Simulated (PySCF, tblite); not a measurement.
# C5H13PSe: infrared bands, NMR shifts, electronic excitations and core binding energies in gas and solvents

Aim: compute the infrared bands, NMR shifts, electronic excitations and core binding energies of C5H13PSe (`CC(C)P(C)(C)=[Se]`), and see what a dielectric continuum does where one was used.

The runs use tblite 0.8.0 and PySCF 2.14.0, with density-fitted response routines of our own; the level of theory stands in each step. All values are computed, except where a source is named. Atoms count from 0, in the outputs and in this text.

**1. The starting structure**

20 atoms, charge 0, multiplicity 1; geometry from: force field or distance geometry start.

Bonds of the start (Å): C0–C1 1.50, C1–C2 1.54, C1–P3 1.78, P3–C4 1.81, P3–C5 1.79, P3–Se6 2.03, C0–H7 1.12, C0–H8 1.10, C0–H9 1.11, C1–H10 1.13, C2–H11 1.09, C2–H12 1.11, C2–H13 1.12, C4–H14 1.12, C4–H15 1.11, C4–H16 1.11, C5–H17 1.12, C5–H18 1.11, C5–H19 1.12.

**2. Geometry optimisation with GFN2-xTB**

The job: settings as JSON, then the geometry in Å.

```
{"job": {"kind": "relax", "xc": "GFN2-xTB", "basis": "xTB"}, "charge": 0, "multiplicity": 1}
C      1.724100     1.019200     0.454300
C      0.851200    -0.202500     0.510100
C      1.626100    -1.334300    -0.183000
P     -0.725900    -0.059500    -0.301800
C     -2.055000    -1.001200     0.489600
C     -1.307000     1.607800    -0.580900
Se    -0.566700    -1.021000    -2.087700
H      2.149200     1.233200     1.472800
H      1.215200     1.901500     0.043500
H      2.600900     0.773800    -0.175700
H      0.773800    -0.499900     1.595500
H      2.532300    -1.588900     0.371800
H      0.896400    -2.164500    -0.264600
H      1.851700    -0.938500    -1.203900
H     -2.862400    -1.123700    -0.272100
H     -1.750200    -2.020500     0.796400
H     -2.511100    -0.430300     1.323500
H     -2.110900     1.521900    -1.351500
H     -0.521200     2.298200    -0.960300
H     -1.815800     2.039800     0.321000
```

Command:

```
$ OMP_NUM_THREADS=1 python probes_run.py task.json out
```

This one command runs all jobs of the session in turn.

Log:

```text
step      E/eV     max force
  0    -626.49997    2.898
  1    -626.85495    1.823
  2    -627.01922    1.030
  3    -627.10945    0.654
  4    -627.19430    0.727
  5    -627.23654    0.462
  6    -627.26397    0.424
  7    -627.28864    0.412
  8    -627.31535    0.525
  9    -627.34083    0.405
 10    -627.36094    0.337
 11    -627.37681    0.304
 12    -627.39292    0.480
 13    -627.41021    0.524
 14    -627.42672    0.359
 15    -627.44119    0.247
 16    -627.45394    0.277
 17    -627.46561    0.348
 18    -627.47492    0.225
 19    -627.48062    0.155
 20    -627.48426    0.133
 21    -627.48783    0.190
 22    -627.49215    0.178
 23    -627.49663    0.163
 24    -627.50081    0.166
 25    -627.50504    0.162
 26    -627.51012    0.201
 27    -627.51599    0.248
 28    -627.52146    0.221
 29    -627.52554    0.133
 30    -627.52903    0.125
 31    -627.53321    0.198
 32    -627.53867    0.299
 33    -627.54562    0.300
 34    -627.55400    0.225
 35    -627.56366    0.285
 36    -627.57438    0.286
 37    -627.58645    0.365
 38    -627.59832    0.294
 39    -627.60042    0.377
 40    -627.61546    0.333
 41    -627.62203    0.148
 42    -627.62908    0.125
 43    -627.63587    0.142
 44    -627.63930    0.140
 45    -627.64133    0.121
 46    -627.64290    0.096
 47    -627.64466    0.105
 48    -627.64688    0.098
 49    -627.64900    0.117
 50    -627.65074    0.114
 51    -627.65344    0.118
 52    -627.65663    0.121
 53    -627.65954    0.146
 54    -627.66182    0.138
 55    -627.66406    0.110
 56    -627.66684    0.136
 57    -627.66956    0.171
 58    -627.66972    0.227
 59    -627.67312    0.134
 60    -627.67449    0.099
 61    -627.67776    0.101
 62    -627.67959    0.092
 63    -627.68142    0.103
 64    -627.68254    0.106
 65    -627.68428    0.087
 66    -627.68631    0.099
 67    -627.68852    0.094
 68    -627.68999    0.068
 69    -627.69086    0.058
 70    -627.69161    0.057
 71    -627.69256    0.064
 72    -627.69356    0.068
 73    -627.69445    0.071
 74    -627.69535    0.080
 75    -627.69640    0.073
 76    -627.69756    0.084
 77    -627.69859    0.086
 78    -627.69944    0.080
 79    -627.70012    0.073
 80    -627.70066    0.064
 81    -627.70112    0.041
 82    -627.70161    0.061
 83    -627.70218    0.056
 84    -627.70276    0.057
 85    -627.70322    0.058
 86    -627.70361    0.064
 87    -627.70412    0.069
 88    -627.70492    0.073
 89    -627.70595    0.070
 90    -627.70692    0.069
 91    -627.70768    0.073
 92    -627.70841    0.065
 93    -627.70932    0.078
 94    -627.71041    0.083
 95    -627.71134    0.062
 96    -627.71200    0.055
 97    -627.71251    0.051
 98    -627.71309    0.054
 99    -627.71352    0.039
100    -627.71377    0.032
101    -627.71396    0.031
102    -627.71424    0.036
103    -627.71469    0.042
104    -627.71529    0.047
105    -627.71594    0.051
106    -627.71666    0.063
107    -627.71745    0.063
108    -627.71839    0.089
109    -627.71921    0.059
110    -627.72009    0.045
111    -627.72057    0.052
112    -627.72108    0.061
113    -627.72164    0.050
114    -627.72223    0.061
115    -627.72268    0.045
116    -627.72292    0.034
117    -627.72308    0.024
118    -627.72323    0.024
119    -627.72340    0.025
120    -627.72360    0.028
121    -627.72381    0.036
122    -627.72404    0.041
123    -627.72429    0.039
124    -627.72453    0.042
125    -627.72474    0.039
126    -627.72491    0.027
127    -627.72507    0.027
128    -627.72525    0.026
129    -627.72544    0.031
130    -627.72559    0.028
131    -627.72568    0.024
132    -627.72577    0.023
133    -627.72589    0.029
134    -627.72603    0.026
135    -627.72616    0.021
136    -627.72623    0.019
137    -627.72629    0.014
138    -627.72635    0.015
139    -627.72640    0.014
140    -627.72643    0.011
141    -627.72645    0.009
```

Relaxation path: (not every step is listed)

```
step  energy from step 0 (eV)  largest force (eV/Å)
   0                   0.0000                2.8984
   1                  -0.3550                1.8226
   2                  -0.5193                1.0299
   3                  -0.6095                0.6539
   4                  -0.6943                0.7267
   5                  -0.7366                0.4617
   6                  -0.7640                0.4238
   7                  -0.7887                0.4116
   8                  -0.8154                0.5251
  20                  -0.9843                0.1333
  32                  -1.0387                0.2995
  44                  -1.1393                0.1405
  56                  -1.1669                0.1360
  68                  -1.1900                0.0677
  80                  -1.2007                0.0643
  92                  -1.2084                0.0655
 104                  -1.2153                0.0468
 116                  -1.2230                0.0341
 128                  -1.2253                0.0258
 136                  -1.2263                0.0192
 137                  -1.2263                0.0136
 138                  -1.2264                0.0147
 139                  -1.2264                0.0144
 140                  -1.2265                0.0114
 141                  -1.2265                0.0093
```

Distances of close pairs at the start and the end, largest changes first:

```csv
bond,before (Å),after (Å),change (Å)
C1–P3,1.780,1.863,+0.084
P3–Se6,2.035,2.095,+0.061
P3–C5,1.788,1.833,+0.046
C0–H7,1.124,1.088,-0.036
C5–H19,1.122,1.088,-0.034
C1–H10,1.128,1.097,-0.032
C2–H13,1.118,1.090,-0.028
C5–H17,1.117,1.090,-0.027
```

The end geometry stands in the next job.

**3. Infrared spectrum with GFN2-xTB**

The job: settings as JSON, then the geometry in Å.

```
{"job": {"kind": "ir", "xc": "GFN2-xTB", "basis": "xTB"}, "charge": 0, "multiplicity": 1}
C      1.800933     1.014734     0.071984
C      0.814096    -0.054685     0.518058
C      1.426824    -1.444983     0.426518
P     -0.670243     0.014176    -0.606058
C     -1.883360    -1.162220     0.104778
C     -1.438890     1.652979    -0.315924
Se    -0.258212    -0.346758    -2.628358
H      2.729934     0.933791     0.633097
H      1.395608     2.013709     0.222186
H      2.026380     0.885912    -0.986506
H      0.471098     0.144155     1.540384
H      2.372386    -1.478927     0.964465
H      0.764801    -2.198923     0.848833
H      1.617342    -1.692867    -0.617591
H     -2.823642    -1.027104    -0.428821
H     -1.530846    -2.176266    -0.073034
H     -2.030506    -0.993725     1.169643
H     -2.411316     1.651724    -0.807304
H     -0.820976     2.416076    -0.785116
H     -1.556559     1.859880     0.745730
```

Log:

```text
mode    cm-1     km/mol
  1      51.3      0.81
  2     121.3      3.07
  3     131.7      0.14
  4     160.4      0.22
  5     163.1      0.25
  6     174.7      1.28
  7     198.2      1.88
  8     213.4      1.22
  9     213.8      0.02
 10     256.6      0.26
 11     304.4      3.28
 12     327.5      2.45
 13     415.6      1.71
 14     449.9     13.58
 15     643.1     59.53
 16     714.9     57.00
 17     736.6     24.61
 18     809.4     60.27
 19     811.5      9.46
 20     866.6    219.58
 21     892.2    124.99
 22     925.4      3.36
 23     940.7      6.84
 24     982.2      0.77
 25    1019.7     39.64
 26    1133.2      0.89
 27    1166.0      1.57
 28    1226.9     22.51
 29    1281.4      0.27
 30    1303.4     11.93
 31    1306.4     11.53
 32    1403.6     10.83
 33    1410.6      0.02
 34    1415.0     12.63
 35    1419.6      1.22
 36    1429.8      3.50
 37    1437.6      3.14
 38    1480.4      0.00
 39    1487.1      0.54
 40    1490.9     11.98
 41    1498.5      6.02
 42    2894.1     35.50
 43    2993.7      1.62
 44    2997.1      1.26
 45    3001.5      0.11
 46    3004.0     19.11
 47    3010.0      0.46
 48    3012.7     23.07
 49    3014.7      2.61
 50    3016.8     41.54
 51    3018.8      5.75
 52    3023.4     28.64
 53    3027.7     34.59
 54    3028.5     29.34
```

Which atoms move in the most intense modes:

| cm⁻¹ | km/mol | atoms |
| --- | --- | --- |
| 643 | 59.5 | C1 34 %, P3 28 % |
| 715 | 57.0 | P3 31 %, C4 24 %, C5 24 % |
| 809 | 60.3 | H15 18 %, P3 18 %, H18 18 %, H17 10 % |
| 867 | 219.6 | H19 17 %, H16 17 %, H14 13 %, H17 13 % |
| 892 | 125.0 | H18 19 %, H15 18 %, C5 10 %, C4 10 % |
| 1020 | 39.6 | H10 45 % |
| 2894 | 35.5 | H10 93 % |
| 3017 | 41.5 | H18 33 %, H15 29 %, H19 11 % |

**4. Relaxing the molecule at PBE0-D3(BJ)/def2-SVP**

The job: settings as JSON, then the geometry in Å.

```
{"job": {"xc": "PBE0", "basis": "def2-SVP", "d3": "d3bj", "grid": 1, "shake": 0.01, "kind": "geom"}, "charge": 0, "multiplicity": 1}
C      1.821340     0.989180     0.076160
C      0.808420    -0.059210     0.515900
C      1.406620    -1.447300     0.417870
P     -0.637010     0.016430    -0.609580
C     -1.886170    -1.168900     0.094230
C     -1.442800     1.657800    -0.318310
Se    -0.248630    -0.348760    -2.628120
H      2.745390     0.939240     0.628040
H      1.393780     2.019110     0.241540
H      2.023680     0.883480    -0.976480
H      0.462230     0.141240     1.549210
H      2.378190    -1.478010     0.971170
H      0.736520    -2.188710     0.839240
H      1.600660    -1.690100    -0.610590
H     -2.828090    -1.037870    -0.428560
H     -1.531370    -2.162210    -0.065560
H     -2.028570    -0.982610     1.167590
H     -2.420570     1.657560    -0.801480
H     -0.823120     2.408250    -0.782820
H     -1.581500     1.866780     0.750640
```

Log:

```text
step   0  E = -2940.12866479  max force = 0.031231
step   1  E = -2940.13426370  max force = 0.005210
step   2  E = -2940.13452049  max force = 0.001557
step   3  E = -2940.13454943  max force = 0.000329
step   4  E = -2940.13455476  max force = 0.000261
optimisation converged
```

Wall time 1.9 min (1 thread of Intel Xeon Platinum 8488C, shared host); peak memory 0.83 GiB.

The steps of the relaxation:

```
step  energy from step 0 (eV)  largest force component (eV/Å)
   0                   0.0000                          1.6060
   1                  -0.1524                          0.2679
   2                  -0.1593                          0.0801
   3                  -0.1601                          0.0169
   4                  -0.1603                          0.0134
```

Distances of close pairs at the start and the end, largest changes first:

```csv
bond,before (Å),after (Å),change (Å)
P3–C4,1.860,1.824,-0.037
C4–H15,1.067,1.098,+0.031
P3–C5,1.852,1.824,-0.028
C0–H8,1.127,1.100,-0.027
C2–H13,1.074,1.101,+0.027
C0–H9,1.077,1.101,+0.024
C0–H7,1.077,1.101,+0.023
C1–P3,1.833,1.853,+0.020
```

The end geometry stands in the next job.

```csv
at the end point,value
"rotational constants (GHz, main isotopes)","1.651, 1.068, 0.947"
dipole moment (D),4.91
```

**5. Nuclear shieldings: PBE0/pcSseg-1**

The job: settings as JSON, then the geometry in Å.

```
{"job": {"kind": "nmr", "xc": "PBE0", "basis": "pcSseg-1"}, "charge": 0, "multiplicity": 1}
C      2.170220     1.023101    -0.050723
C      1.135151     0.019121     0.442988
C      1.666908    -1.407932     0.394216
P     -0.421706     0.158921    -0.552744
C     -1.632835    -0.892370     0.315147
C     -1.026209     1.853106    -0.252208
Se    -0.200203    -0.310819    -2.592082
H      3.114783     0.892473     0.499374
H      1.844335     2.064280     0.089290
H      2.370192     0.866485    -1.122466
H      0.835858     0.269807     1.477992
H      2.600009    -1.482415     0.974002
H      0.956199    -2.135924     0.812399
H      1.878892    -1.698938    -0.646279
H     -2.612743    -0.748236    -0.160647
H     -1.345944    -1.945052     0.194509
H     -1.693211    -0.636944     1.384564
H     -2.021508     1.945617    -0.708658
H     -0.353857     2.564315    -0.749691
H     -1.084737     2.075775     0.824636
```

With the program's defaults for keys left out, this is: GIAO PBE0/pcSseg-1 NMR shielding, non-relativistic, gas phase.

Log:

```text
coarse grid: 71784 points
cycle   1  E = -2940.2857492006  dE = -4.526e-01  |g| = 7.633e-01  |ddm| = 3.986e+00
cycle   2  E = -2940.2839401183  dE =  1.809e-03  |g| = 5.480e-01  |ddm| = 1.469e+00
cycle   3  E = -2940.3486293495  dE = -6.469e-02  |g| = 2.014e-01  |ddm| = 1.024e+00
cycle   4  E = -2940.3582255809  dE = -9.596e-03  |g| = 5.310e-02  |ddm| = 3.282e-01
cycle   5  E = -2940.3588009539  dE = -5.754e-04  |g| = 1.491e-02  |ddm| = 8.899e-02
cycle   6  E = -2940.3588703364  dE = -6.938e-05  |g| = 2.035e-03  |ddm| = 2.780e-02
cycle   7  E = -2940.3588713390  dE = -1.003e-06  |g| = 1.013e-03  |ddm| = 3.973e-03
final grid: 150880 points
cycle   8  E = -2940.3589507592  dE =  4.722e-08  |g| = 1.310e-03  |ddm| = 3.475e-03
cycle   9  E = -2940.3589503927  dE =  3.665e-07  |g| = 1.769e-03  |ddm| = 2.976e-03
cycle  10  E = -2940.3589511823  dE = -7.897e-07  |g| = 7.969e-05  |ddm| = 1.731e-03
cycle  11  E = -2940.3589511835  dE = -1.184e-09  |g| = 8.896e-06  |ddm| = 7.628e-05
cycle  12  E = -2940.3589511835  dE = -8.640e-12  |g| = 7.544e-06  |ddm| = 2.330e-05
converged SCF energy = -2940.3589511835

GIAO shielding tensors (ppm)
atom      isotropic    diamagn.    paramagn.     s11        s22        s33       span
  0 C      168.070     247.122     -79.052    153.637    163.485    187.089     33.452
  1 C      150.089     255.268    -105.180    140.919    145.509    163.838     22.919
  2 C      167.814     247.597     -79.783    153.820    163.130    186.491     32.671
  3 P      276.589     966.785    -690.195    194.987    235.643    399.139    204.152
  4 C      160.837     256.033     -95.196    141.633    151.015    189.863     48.231
  5 C      160.734     255.932     -95.198    141.960    150.895    189.347     47.387
  6 Se    2265.694    3001.743    -736.049   2094.983   2287.307   2414.791    319.808
  7 H       30.437      29.202       1.235     25.401     27.777     38.134     12.734
  8 H       30.422      30.712      -0.290     24.573     29.350     37.342     12.770
  9 H       29.574      30.019      -0.444     24.288     31.010     33.426      9.138
 10 H       29.847      34.932      -5.086     26.811     27.777     34.952      8.141
 11 H       30.419      29.568       0.850     25.420     27.677     38.160     12.740
 12 H       30.435      31.165      -0.730     24.561     29.439     37.305     12.744
 13 H       29.584      30.327      -0.742     24.296     30.952     33.504      9.208
 14 H       29.721      30.426      -0.705     25.748     27.604     35.811     10.063
 15 H       29.580      31.547      -1.966     25.622     28.252     34.867      9.245
 16 H       30.038      32.243      -2.205     25.459     26.901     37.752     12.293
 17 H       29.713      30.192      -0.479     25.768     27.572     35.799     10.031
 18 H       29.601      31.138      -1.537     25.704     28.261     34.839      9.134
 19 H       30.024      32.065      -2.041     25.475     26.866     37.732     12.256
```

Run time: 63 s. Hardware: 1 thread of Intel Xeon Platinum 8488C, shared host; peak memory 1 GiB.

Shifts follow as δ = σ(reference) − σ, with reference shieldings (ppm) from runs at the same level and on the same kind of geometry: 1H TMS 31.27, 13C TMS 184.4, 31P H3PO4 310.1, 77Se Me2Se 1770. The references are single molecules in the gas phase, so shifts against H2O, NH3, PH3, H3PO4 or CFCl3 are not on the usual liquid scales and can be off by tens of ppm. Atoms listed in one row are averaged.

```
                       atoms                              environment  σ (ppm)  δ (ppm)
                          C1                       sp3 CH bonded to P    150.1     34.3
                      C4, C5                methyl carbon bonded to P    160.8     23.6
                      C0, C2                            methyl carbon    167.9     16.5
H14, H15, H16, H17, H18, H19  hydrogen on a methyl carbon bonded to P    29.78     1.49
                         H10        hydrogen on an sp3 CH bonded to P    29.85     1.42
   H7, H8, H9, H11, H12, H13              hydrogen on a methyl carbon    30.15     1.12
                          P3             phosphorus bonded to 3 C, Se    276.6     33.5
                         Se6                     selenium bonded to P     2266     -496
```

The run also stored atomic charges by several schemes (e):

| atoms | Mulliken | IAO | Hirshfeld | ESP fit |
| --- | --- | --- | --- | --- |
| C0, C2 | -0.22 | -0.41 | -0.12 | -0.51 |
| C1 | -0.51 | -0.29 | -0.06 | 0.26 |
| P3 | 0.34 | 1.03 | 0.34 | 0.15 |
| C4, C5 | -0.42 | -0.64 | -0.16 | -0.73 |
| Se6 | -0.43 | -0.61 | -0.33 | -0.32 |

Mayer bond orders: C0–C1 1.02, C1–C2 1.02, C1–P3 0.87, P3–C4 0.96, P3–C5 0.96, P3–Se6 1.54.

**6. Excited states and response: wB97X-D/def2-SVPD**

Same as in step 5 but for these lines:

```diff
@@ -1,2 +1,2 @@
-{"job": {"kind": "nmr", "xc": "PBE0", "basis": "pcSseg-1"}, "charge": 0, "multiplicity": 1}
+{"job": {"kind": "uv", "xc": "wB97X-D", "basis": "def2-SVPD", "ip": true, "dynamic": false}, "charge": 0, "multiplicity": 1}
 C      2.170220     1.023101    -0.050723
```

Method: TDDFT wB97X-D/def2-SVPD, vertical, gas phase, core orbitals frozen in the response.

Log:

```text
coarse grid: 71784 points
cycle   1  E = -2940.7151700663  dE = -1.423e-01  |g| = 4.275e-01  |ddm| = 6.545e+00
cycle   2  E = -2940.7374708215  dE = -2.230e-02  |g| = 3.818e-01  |ddm| = 1.693e+00
cycle   3  E = -2940.7799450056  dE = -4.247e-02  |g| = 7.226e-02  |ddm| = 9.032e-01
cycle   4  E = -2940.7809445603  dE = -9.996e-04  |g| = 1.575e-02  |ddm| = 1.710e-01
cycle   5  E = -2940.7810145902  dE = -7.003e-05  |g| = 5.366e-03  |ddm| = 6.043e-02
cycle   6  E = -2940.7810234460  dE = -8.856e-06  |g| = 9.484e-04  |ddm| = 1.299e-02
final grid: 150880 points
cycle   7  E = -2940.7802466224  dE = -2.614e-06  |g| = 7.297e-04  |ddm| = 1.985e-02
cycle   8  E = -2940.7802467352  dE = -1.128e-07  |g| = 5.838e-04  |ddm| = 3.536e-03
cycle   9  E = -2940.7802468255  dE = -9.032e-08  |g| = 9.255e-05  |ddm| = 1.059e-03
cycle  10  E = -2940.7802468308  dE = -5.313e-09  |g| = 3.093e-05  |ddm| = 5.197e-04
cycle  11  E = -2940.7802468313  dE = -5.184e-10  |g| = 1.111e-05  |ddm| = 1.441e-04
converged SCF energy = -2940.7802468313

Static polarisability (au): isotropic 116.905, principal 109.840 115.398 125.475

Singlet excitations
state   eV       nm        f      main configurations
  1   5.1762    239.5   0.02056   H->L+1 0.56, H->L 0.27
  2   5.2148    237.8   0.02288   H-1->L+1 0.56, H-1->L 0.28
  3   5.9660    207.8   0.07222   H->L 0.53, H->L+5 0.17, H->L+1 0.14
  4   6.0054    206.5   0.07772   H-1->L 0.49, H-1->L+5 0.23, H-1->L+1 0.12
  5   6.0876    203.7   0.00068   H->L+5 0.19, H->L+4 0.19, H-1->L+6 0.16
  6   6.1702    200.9   0.00224   H-1->L+6 0.41, H->L+5 0.11, H-1->L+2 0.09
  7   6.1816    200.6   0.00275   H->L+6 0.33, H-1->L+4 0.17
  8   6.6189    187.3   0.27268   H->L+6 0.34, H-1->L+3 0.16, H-1->L+4 0.15
  9   6.7588    183.4   0.01241   H->L+5 0.23, H->L+1 0.21, H->L+4 0.14
 10   6.7747    183.0   0.01946   H-1->L+5 0.15, H-1->L+1 0.15, H->L+6 0.14

Triplet excitations (Tamm-Dancoff, eV): 4.6683 4.7132 5.7255 5.8855
Vertical ionisation energy (delta-SCF) = 7.7766 eV
```

Wall time 4.2 min (1 thread of Intel Xeon Platinum 8488C, shared host); peak memory 1.2 GiB.

The orbitals next to the gap, with their largest atomic shares:

| orbital | eV | atoms |
| --- | --- | --- |
| HOMO−3 | -11.39 | P3 20 %, C1 14 %, Se6 12 % |
| HOMO−2 | -10.71 | Se6 41 %, P3 21 %, C1 13 % |
| HOMO−1 | -7.65 | Se6 76 %, P3 13 %, C1 4 % |
| HOMO | -7.61 | Se6 78 %, P3 13 % |
| LUMO | 1.80 | Se6 18 %, C4 10 %, C5 10 % |
| LUMO+1 | 2.21 | Se6 67 %, P3 8 %, C4 4 % |
| LUMO+2 | 2.68 | Se6 22 %, C0 12 %, C4 9 % |

With each of the 10 states as a Gaussian band of 0.4 eV half-width at 1/e, the curve within the window shown has maxima at 188 nm (ε 13,000) L/(mol cm). Beyond the last state computed it falls off for lack of states. The curve at chosen wavelengths:

| nm | ε (L/mol/cm) |
| --- | --- |
| 175 | 3737 |
| 179 | 7499 |
| 183 | 11100 |
| 186 | 12556 |
| 190 | 12373 |
| 194 | 10751 |
| 198 | 9149 |
| 202 | 8143 |
| 205 | 7588 |
| 209 | 6701 |
| 213 | 5501 |
| 217 | 4198 |
| 221 | 3112 |
| 224 | 2555 |
| 228 | 2148 |
| 232 | 1997 |
| 236 | 1931 |
| 240 | 1828 |
| 243 | 1694 |
| 247 | 1445 |
| 251 | 1152 |
| 255 | 860 |
| 259 | 605 |
| 262 | 447 |
| 266 | 286 |
| 270 | 175 |

Ground-state properties from the same run:

| property | computed |
| --- | --- |
| dipole moment (D) | 5.31 |
| polarisability (Å³) | 17.32 |
| HOMO–LUMO gap (eV) | 9.41 |
| −ε(HOMO) (eV) | 7.61 |

[end of part 1 of 2]
